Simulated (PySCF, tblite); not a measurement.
# C3H16Ge2O3Si2, a cluster model of a defect (Ge site with back bonds C[SiH3], C[SiH3], O): infrared bands, NMR shifts and electronic excitations, part 2 of 2

tblite 0.8.0 and PySCF 2.14.0. Atoms count from 0, parts from 1. The steps go on from the part before.

## (5) TDDFT and polarisability: KT2/6-31G

Job settings and geometry (Å):

```
{"job": {"kind": "uv", "xc": "KT2", "basis": "6-31G", "nstates": 3, "ntriplets": 4, "tda": false, "scf": {"aux": "def2-universal-jkfit", "damp": 0.2}}, "charge": 0, "multiplicity": 1}
Ge    -0.746942     0.176071     0.544109
C     -0.570594     2.136866     0.183716
Si     1.208431     2.756510     0.386741
C     -2.528134    -0.522347    -0.077316
Si    -2.539341    -0.863894    -1.942602
O     -0.664187    -0.060845     2.318682
Ge     1.178710    -1.169680    -0.089273
C      2.833416    -1.016316     1.038812
O      0.785651    -2.908976    -0.231599
O      1.608082    -0.813093    -1.765724
H     -0.910217     2.315951    -0.833797
H     -1.248138     2.671050     0.849763
H      1.213139     4.206238     0.148124
H      1.671565     2.505340     1.757561
H      2.078983     2.089064    -0.582270
H     -2.750031    -1.438049     0.470137
H     -3.296277     0.206181     0.184197
H     -2.283261     0.387727    -2.664753
H     -3.877768    -1.354395    -2.297682
H     -1.533784    -1.871560    -2.278066
H     -1.270325     0.448574     2.852346
H      3.491708    -1.857104     0.839125
H      2.572281    -1.009674     2.091925
H      3.352547    -0.093979     0.802076
H      0.461883    -3.312863     0.570002
H      1.762603    -1.606795    -2.274234
```

With the program's defaults for keys left out, this is: TDDFT KT2/6-31G, vertical, gas phase, core orbitals frozen in the response.

The log of the run, shortened:

```text
damping 0.20 in the first 6 cycles
final grid: 203128 points
cycle   1  E = -5108.7986408074  dE = -2.602e-01  |g| = 1.555e+00  |ddm| = 4.674e+00
cycle   2  E = -5108.1735229249  dE =  6.251e-01  |g| = 2.284e+00  |ddm| = 4.955e+00
cycle   3  E = -5107.6293304406  dE =  5.442e-01  |g| = 2.852e+00  |ddm| = 5.738e+00
cycle   4  E = -5101.3715809738  dE =  6.258e+00  |g| = 5.046e+00  |ddm| = 1.398e+01
cycle   5  E = -5083.1124926811  dE =  1.826e+01  |g| = 7.506e+00  |ddm| = 1.908e+01
cycle   6  E = -4885.8285714483  dE =  1.973e+02  |g| = 1.891e+01  |ddm| = 5.901e+01
cycle   7  E = -4286.3928797233  dE =  5.994e+02  |g| = 1.282e+01  |ddm| = 1.432e+02
cycle   8  E = -4542.5191727264  dE = -2.561e+02  |g| = 1.138e+01  |ddm| = 1.427e+02
cycle   9  E = -4985.8099672206  dE = -4.433e+02  |g| = 1.278e+01  |ddm| = 5.944e+01
cycle  10  E = -5078.9094471475  dE = -9.310e+01  |g| = 9.507e+00  |ddm| = 2.163e+01
[... 9 cycles left out ...]
cycle  20  E = -5109.2977597198  dE = -3.317e-02  |g| = 2.306e-01  |ddm| = 7.520e-01
cycle  21  E = -5109.3119635429  dE = -1.420e-02  |g| = 8.616e-02  |ddm| = 4.032e-01
cycle  22  E = -5109.3130728286  dE = -1.109e-03  |g| = 5.789e-02  |ddm| = 1.789e-01
cycle  23  E = -5109.3138325971  dE = -7.598e-04  |g| = 1.276e-02  |ddm| = 8.547e-02
cycle  24  E = -5109.3138541004  dE = -2.150e-05  |g| = 9.463e-03  |ddm| = 2.718e-02
cycle  25  E = -5109.3138727672  dE = -1.867e-05  |g| = 9.832e-04  |ddm| = 1.152e-02
cycle  26  E = -5109.3138730127  dE = -2.455e-07  |g| = 2.885e-04  |ddm| = 2.088e-03
cycle  27  E = -5109.3138730330  dE = -2.031e-08  |g| = 1.398e-04  |ddm| = 6.157e-04
cycle  28  E = -5109.3138730367  dE = -3.714e-09  |g| = 5.615e-05  |ddm| = 2.249e-04
cycle  29  E = -5109.3138730376  dE = -8.786e-10  |g| = 1.622e-05  |ddm| = 9.821e-05
converged SCF energy = -5109.3138730376

Static polarisability (au): isotropic 142.667, principal 121.393 145.263 161.346

Singlet excitations
state   eV       nm        f      main configurations
  1   4.9847    248.7   0.00921   H->L 0.98
  2   5.3832    230.3   0.00593   H-1->L 0.98
  3   5.5056    225.2   0.00568   H->L+1 0.80, H->L+2 0.17

Triplet excitations (Tamm-Dancoff, eV): 4.7083 5.1715 5.1976 5.3319
```

It took 2.5 min on 1 thread of Arm Neoverse V1, shared host; peak memory 0.79 GiB.

The orbitals next to the gap, with their largest atomic shares:

```
orbital     eV                        atoms
 HOMO−3  -7.10    O5 30 %, O8 25 %, C1 10 %
 HOMO−2  -6.73             O9 50 %, O8 46 %
 HOMO−1  -6.34    O5 48 %, C3 18 %, C1 17 %
   HOMO  -5.90    O9 24 %, C7 20 %, O8 16 %
   LUMO  -1.05   Ge0 32 %, Ge6 30 %, O5 7 %
 LUMO+1  -0.54  Ge6 27 %, Ge0 21 %, C3 11 %
 LUMO+2  -0.41   Ge0 17 %, C1 13 %, C3 11 %
```

With each of the 3 states as a Gaussian band of 0.4 eV half-width at 1/e, the curve within the window shown has maxima at 236 nm (ε 610) L/(mol cm). Beyond the last state computed it falls off for lack of states. The curve at chosen wavelengths:

nm, ε (L/mol/cm) and a bar:
```
      214        215 #########
      217        298 ##############
      220        382 ##################
      222        436 #####################
      225        504 #########################
      228        556 ###########################
      231        590 #############################
      233        602 ##############################
      236        608 ##############################
      239        602 ##############################
      242        584 #############################
      244        567 ############################
      247        533 ##########################
      250        492 ########################
      253        444 #####################
      255        409 ###################
      258        354 #################
      261        299 ##############
      264        246 ###########
      266        213 #########
      269        168 #######
      272        129 #####
      275         97 ###
      277         79 ##
      280         57 #
      283         41
```

Further results of this job:

| property | computed |
| --- | --- |
| dipole moment (D) | 2.71 |
| polarisability (Å³) | 21.14 |
| HOMO–LUMO gap (eV) | 4.85 |
| −ε(HOMO) (eV) | 5.90 |

## (6) Shielding tensors: HF/6-31G

The job, as its differences from that of step 5:

```diff
@@ -1,2 +1,2 @@
-{"job": {"kind": "uv", "xc": "KT2", "basis": "6-31G", "nstates": 3, "ntriplets": 4, "tda": false, "scf": {"aux": "def2-universal-jkfit", "damp": 0.2}}, "charge": 0, "multiplicity": 1}
+{"job": {"kind": "nmr", "xc": "HF", "basis": "6-31G", "pop": false, "grid": 0, "scf": {"max_cycle": 78}, "iso": false}, "charge": 0, "multiplicity": 5}
 Ge    -0.746942     0.176071     0.544109
```

With the program's defaults for keys left out, this is: HF/6-31G.

The log of the run:

```text
NotImplementedError: this response code serves closed shells only; the SCF ended at -5074.76730202 Eh with <S^2> = 6.0429
```

It took 96 s on 1 thread of Arm Neoverse V1, shared host; peak memory 0.63 GiB.

Why it failed: The input makes an open shell, and this response code serves closed shells alone. The remedy is to restore the closed-shell charge and spin, or use an unrestricted response code.

## (7) Summary of results

The summary covers parts 1 to 2.

| quantity | value |
| --- | --- |
| strongest single infrared mode (GFN2-xTB) | 790 cm⁻¹ |
| ¹³C shifts against TMS (PBE0/pcSseg-1) | 12.8, 5.8, 0.2 ppm |
| ¹H shifts against TMS (PBE0/pcSseg-1) | 4.29, 4.29, 4.26, 4.20, 4.11, 3.90, 0.98, 0.75, 0.74, 0.68, 0.60, 0.59, 0.47, 0.32 ppm and more |
| ⁷³Ge shifts against GeMe4 (PBE0/pcSseg-1) | 96, 67 ppm |
| ²⁹Si shifts against TMS (PBE0/pcSseg-1) | -73.9, -77.5 ppm |
| ¹⁷O shifts against H2O (PBE0/pcSseg-1) | 46.2, 38.9, 29.0 ppm |
| lowest singlet (KT2/6-31G) | 4.98 eV (249 nm), f = 0.009 |
| lowest triplet | 4.71 eV |
| runs | 5, of which 1 failed and 0 ended on unsound input |

No mode is imaginary at GFN2-xTB; the softest lies at 27 cm⁻¹. The first singlet state (HOMO→LUMO 0.98) lies at 4.98 eV and is weak. The lowest triplet lies 0.28 eV below the lowest singlet (triplets in Tamm-Dancoff, singlets in full TDDFT). Spin-orbit coupling is left out, which matters for shieldings and couplings at and beside the heavy atoms. A capped cluster stands for the solid here, so long-range fields and strain are missing, and bands or shifts of the capping hydrogens have no counterpart in it.
